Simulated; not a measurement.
# RhN (CsCl type): how the settings move a single-point run

Question: which choices in the input matter for RhN (CsCl type)?

Method: reference: DFT, LDA, PAW with the program's default frozen-core files, scalar-relativistic.

## 1. The starting structure

Symmetry: Pm-3m, No. 221, cubic system. Conventional cell: a = 2.505 Å, b = 2.505 Å, c = 2.505 Å, α = 90.00°, β = 90.00°, γ = 90.00°. Rh (site symmetry m-3m) has 8 N at 2.17 Å in its first shell of neighbours. N (site symmetry m-3m) has 8 Rh at 2.17 Å in its first shell of neighbours.

Structure file:

```xyz
2
Lattice="2.5047 0.0000 0.0000 0.0000 2.5047 0.0000 0.0000 0.0000 2.5047" Properties=species:S:1:pos:R:3 pbc="T T T"
Rh    0.0000    0.0000    0.0000
N     1.2524    1.2524    1.2524
```

## 2. Reference

input.yaml

```yaml
crystal:
  lattice:
    - [2.5047273501, 0.0, 0.0]
    - [0.0, 2.5047273501, 0.0]
    - [0.0, 0.0, 2.5047273501]
  atoms:
    - { symbol: Rh, position: [0.0, 0.0, 0.0] }
    - { symbol: "N", position: [0.5, 0.5, 0.5] }
kpoints:
  mp_grid: { grid: [15, 15, 15] }
  band_path:
    path:
      - [0.0, 0.0, 0.0]
      - [0.0, 0.5, 0.0]
      - [0.5, 0.5, 0.0]
      - [0.0, 0.0, 0.0]
      - [0.5, 0.5, 0.5]
      - [0.0, 0.5, 0.0]
      - [0.5, 0.5, 0.5]
      - [0.5, 0.5, 0.0]
    npoints: 8
scf:
  occupations: { method: fermi_dirac, width: 0.1 }
hamiltonian:
  xc: lda
  pseudopotentials: { kind: paw }
output:
  forces: true
  stress: true
  eigenvalues: true
  populations: true
  dos: { projected: true, de: 0.2, e_range: [-14, 8] }
```

Run with:

```sh
dft run input.yaml --threads 1 --pin off --max-ram 2048MiB --backend cpu --events-out ev --progress --plain --runs-dir out
```

From the output:

```text
[...]
Basis set: ecut = 420 eV, 305 PW (Γ)
[...]
k-points: 120 of 3375
[...]
SCF iter   1: F=—  HF=-6649.511348 eV  |F-HF|=—  |Δ(HF+E_count)|=         —  Δρ=2.47e-2  dr2=2.71e-2  ethr=1.77e-3  ⟨swp⟩=4.7  Hψ=8607  notcnv=0
preconditioner: auto → none  [metal: Δε(μ)=0.016 eV  Ē_g=13.426 eV  σ=0.100 eV  W_gap=0.04  n_scr=6 (ndim 8)  ℏωp=35.0 eV  f_vac=0.000  D(μ)=1.50/eV (n_scr^D=18)  sad-step TF]
SCF iter   2: F=—  HF=-6649.506094 eV  |F-HF|=—  |Δ(HF+E_count)|=   5.25e-3  Δρ=1.26e-2  dr2=7.92e-3  ethr=1.23e-4  ⟨swp⟩=1.0  Hψ=2760  notcnv=0
[...]
SCF iter   5: F=-6649.504210 eV  HF=-6649.504210 eV  |F-HF|=1.32e-8  |Δ(HF+E_count)|=   6.40e-7  Δρ=2.24e-5  dr2=3.87e-8  ethr=1.27e-8  ⟨swp⟩=2.8  Hψ=3068  notcnv=0
SCF iter   6: F=-6649.504210 eV  HF=-6649.504210 eV  |F-HF|=1.95e-10  |Δ(HF+E_count)|=   4.94e-9  Δρ=2.06e-6  dr2=2.89e-10  ethr=1.76e-10  ⟨swp⟩=2.6  Hψ=5683  notcnv=0
[...]
SCF converged after 6 iterations
Free energy (F): -6649.504210 eV
[...]
E sigma→0 (E₀):  -6649.478924 eV
[...]
Fermi energy:    26.090447 eV
[...]
  P = ⅓ Tr σ = 85.3452 GPa (853.452 kbar)
[...]
```

Run time: 3.2 s. Hardware: 1 thread of Arm Neoverse V1, shared host; peak memory 0.29 GiB.

## 3. Variant: occupations.method gaussian

Edit input.yaml of step 2 so:

```diff
@@ -22,3 +22,3 @@
 scf:
-  occupations: { method: fermi_dirac, width: 0.1 }
+  occupations: { method: gaussian, width: 0.1 }
 hamiltonian:
@@ -31,2 +31 @@
   populations: true
-  dos: { projected: true, de: 0.2, e_range: [-14, 8] }
```

Run with:

```sh
dft run input.yaml --threads 1 --pin off --max-ram 2048MiB --backend cpu --events-out ev --progress --plain --runs-dir out
```

What it wrote, shortened:

```text
[...]
Pseudopotentials: kind: paw
Pseudopotential: Rh, paw, valence charge 17, recommended cutoff 420 eV (normal)
Pseudopotential: N, paw, valence charge 5, recommended cutoff 420 eV (normal)
Functional definition: SPW92
[...]
Crystal: 2 atoms, lattice volume = 15.714 Å³
Basis set: ecut = 420 eV, 305 PW (Γ)
Bands: 15, of which v1, the nominal top of the filled ones, is band 11 counted from 1 (10 counted from 0)
Symmetry: 48 space group operations
Space group: Pm-3m (ITA 221), of the structure as read, at distance tolerance 2.5e-5 Å
k-points: 120 of 3375
[...]
SCF iter   1: F=—  HF=-6649.490290 eV  |F-HF|=—  |Δ(HF+E_count)|=         —  Δρ=2.55e-2  dr2=2.86e-2  ethr=1.77e-3  ⟨swp⟩=4.7  Hψ=8607  notcnv=0
[...]
SCF iter   6: F=-6649.482696 eV  HF=-6649.482696 eV  |F-HF|=1.80e-10  |Δ(HF+E_count)|=   5.45e-9  Δρ=2.11e-6  dr2=2.86e-10  ethr=2.11e-10  ⟨swp⟩=2.8  Hψ=5906  notcnv=0
[...]
NSCF: frozen V_eff on 57 k-points
SCF converged after 6 iterations
Free energy (F): -6649.482696 eV
[...]
E sigma→0 (E₀):  -6649.479044 eV
Entropy (-TS):   -0.007303 eV (-3.652 meV/atom)
Fermi energy:    26.117166 eV
[...]
--- Forces (eV/Å), atoms counted from 1 ---
  atom   1  Rh    -0.00000000     0.00000000     0.00000000
  atom   2  N      0.00000000    -0.00000000    -0.00000000
[...]
--- Stress (GPa, compression-positive) ---
       85.005335       0.000000       0.000000
       -0.000000      85.005335       0.000000
        0.000000       0.000000      85.005335
  P = ⅓ Tr σ = 85.0053 GPa (850.053 kbar)
--- Band table (eV; the first three rows and the last of 120) ---
  k-point 0: bands = ["-53.9400", "-21.5444", "-21.5444", "-21.5444", "6.5319", "18.3957", "18.3957", "23.4865", "23.4865", "23.4865", "24.7951", "24.7951", "24.7951", "32.2813", "44.4120"]
[...]
--- Löwdin populations: 2 sites ---
  site symbol       q [e]
     0     Rh     16.2277
     1      N      5.6705
  spilling = 0.004630 (of n_electrons = 22.000000)
```

Run time: 3 s. Hardware: 1 thread of Arm Neoverse V1, shared host; peak memory 0.29 GiB.

Changing the smearing moves the energy by -0.1 meV/atom (σ→0 values), and the pressure goes from 85.3 to 85.0 GPa.

## 4. Changed: symmetry.detect false, accuracy medium

Edit input.yaml of step 2 so:

```diff
@@ -8,2 +8,3 @@
     - { symbol: "N", position: [0.5, 0.5, 0.5] }
+  symmetry: { detect: false }
 kpoints:
@@ -31,2 +32,2 @@
   populations: true
-  dos: { projected: true, de: 0.2, e_range: [-14, 8] }
+accuracy: medium
```

Run with:

```sh
dft run input.yaml --threads 1 --pin off --max-ram 2048MiB --backend cpu --events-out ev --progress --plain --runs-dir out
```

What it wrote, shortened:

```text
[...]
[... 4 set-up lines as earlier in the session ...]
[...]
Crystal: 2 atoms, lattice volume = 15.714 Å³
Basis set: ecut = 420 eV, 305 PW (Γ)
Bands: 15, of which v1, the nominal top of the filled ones, is band 11 counted from 1 (10 counted from 0)
Symmetry: 1 space group operations
k-points: 1688 of 3375 (time reversal used)
[...]
SCF iter   1: F=—  HF=-6649.511314 eV  |F-HF|=—  |Δ(HF+E_count)|=         —  Δρ=2.47e-2  dr2=2.70e-2  ethr=1.77e-3  ⟨swp⟩=4.7  Hψ=121460  notcnv=0
[...]
SCF iter   6: F=-6649.504210 eV  HF=-6649.504210 eV  |F-HF|=2.22e-10  |Δ(HF+E_count)|=   4.90e-9  Δρ=2.11e-6  dr2=3.22e-10  ethr=1.63e-10  ⟨swp⟩=2.6  Hψ=78930  notcnv=0
[...]
NSCF: frozen V_eff on 57 k-points
SCF converged after 6 iterations
Free energy (F): -6649.504210 eV
[...]
E sigma→0 (E₀):  -6649.478924 eV
Entropy (-TS):   -0.050571 eV (-25.286 meV/atom)
Fermi energy:    26.090446 eV
[...]
--- Forces (eV/Å), atoms counted from 1 ---
  atom   1  Rh    -0.00000001     0.00000001    -0.00000000
  atom   2  N      0.00000001     0.00000000    -0.00000000
[...]
--- Stress (GPa, compression-positive) ---
       85.345192       0.000004      -0.000002
        0.000004      85.345206      -0.000001
       -0.000002      -0.000001      85.345201
  P = ⅓ Tr σ = 85.3452 GPa (853.452 kbar)
--- Band table (eV; the first three rows and the last of 1688) ---
  k-point 0: bands = ["-53.9355", "-21.5403", "-21.5403", "-21.5403", "6.5316", "18.3987", "18.3987", "23.4864", "23.4864", "23.4864", "24.7973", "24.7973", "24.7973", "32.2822", "44.4125"]
[...]
--- Löwdin populations: 2 sites ---
  site symbol       q [e]
     0     Rh     16.2278
     1      N      5.6706
  spilling = 0.004619 (of n_electrons = 22.000000)
```

Run time: 57 s. Hardware: 1 thread of Arm Neoverse V1, shared host; peak memory 0.71 GiB.

The changed input (use of symmetry and accuracy level) leaves the energy the same to the digits printed.

## 5. Side by side

| run | ending | energy change | pressure (GPa) | gap (eV) | force (eV/Å) | cycles | time |
| --- | --- | --- | --- | --- | --- | --- | --- |
| reference | converged | 0 | 85.3 | 0.00 | 0.00 | 6 | 3.2 s |
| 1: occupations.method gaussian | converged | -0.1 meV/atom (σ→0) | 85.0 | 0.00 | 0.00 | 6 | 3 s |
| 2: symmetry.detect false, accuracy medium | converged | 0.0 meV/atom | 85.3 | 0.00 | 0.00 | 6 | 57 s |

Times don't compare one to one where runs were asked for different outputs or read a saved state (see the inputs); cycles may leave out searches for a lower state.

Residual by cycle in the longest SCF loop of each run; runs are numbered as in the table. The quantity is the density residual dr2, in eV.

| cycle | reference | run 1 | run 2 |
| --- | --- | --- | --- |
| 1 | 0.0271 | 0.0286 | 0.027 |
| 2 | 0.00792 | 0.00845 | 0.00792 |
| 3 | 3.3e-5 | 3.8e-5 | 3.2e-5 |
| 4 | 2.8e-6 | 3.3e-6 | 2.7e-6 |
| 5 | 3.9e-8 | 4.6e-8 | 3.6e-8 |
| 6 | 2.9e-10 | 2.9e-10 | 3.2e-10 |

**Reading.** The pressure spans 85.0 to 85.3 GPa over the reference and the converged variants. Of the variants the dearest is «symmetry.detect false, accuracy medium» (57 s), the cheapest «occupations.method gaussian» (3 s), on a shared host. The structure is not at rest: the sound run finds 85 GPa, so these are no properties of the relaxed crystal. The reference leaves spin out although Rh can carry a moment, so its state need not be the lowest.
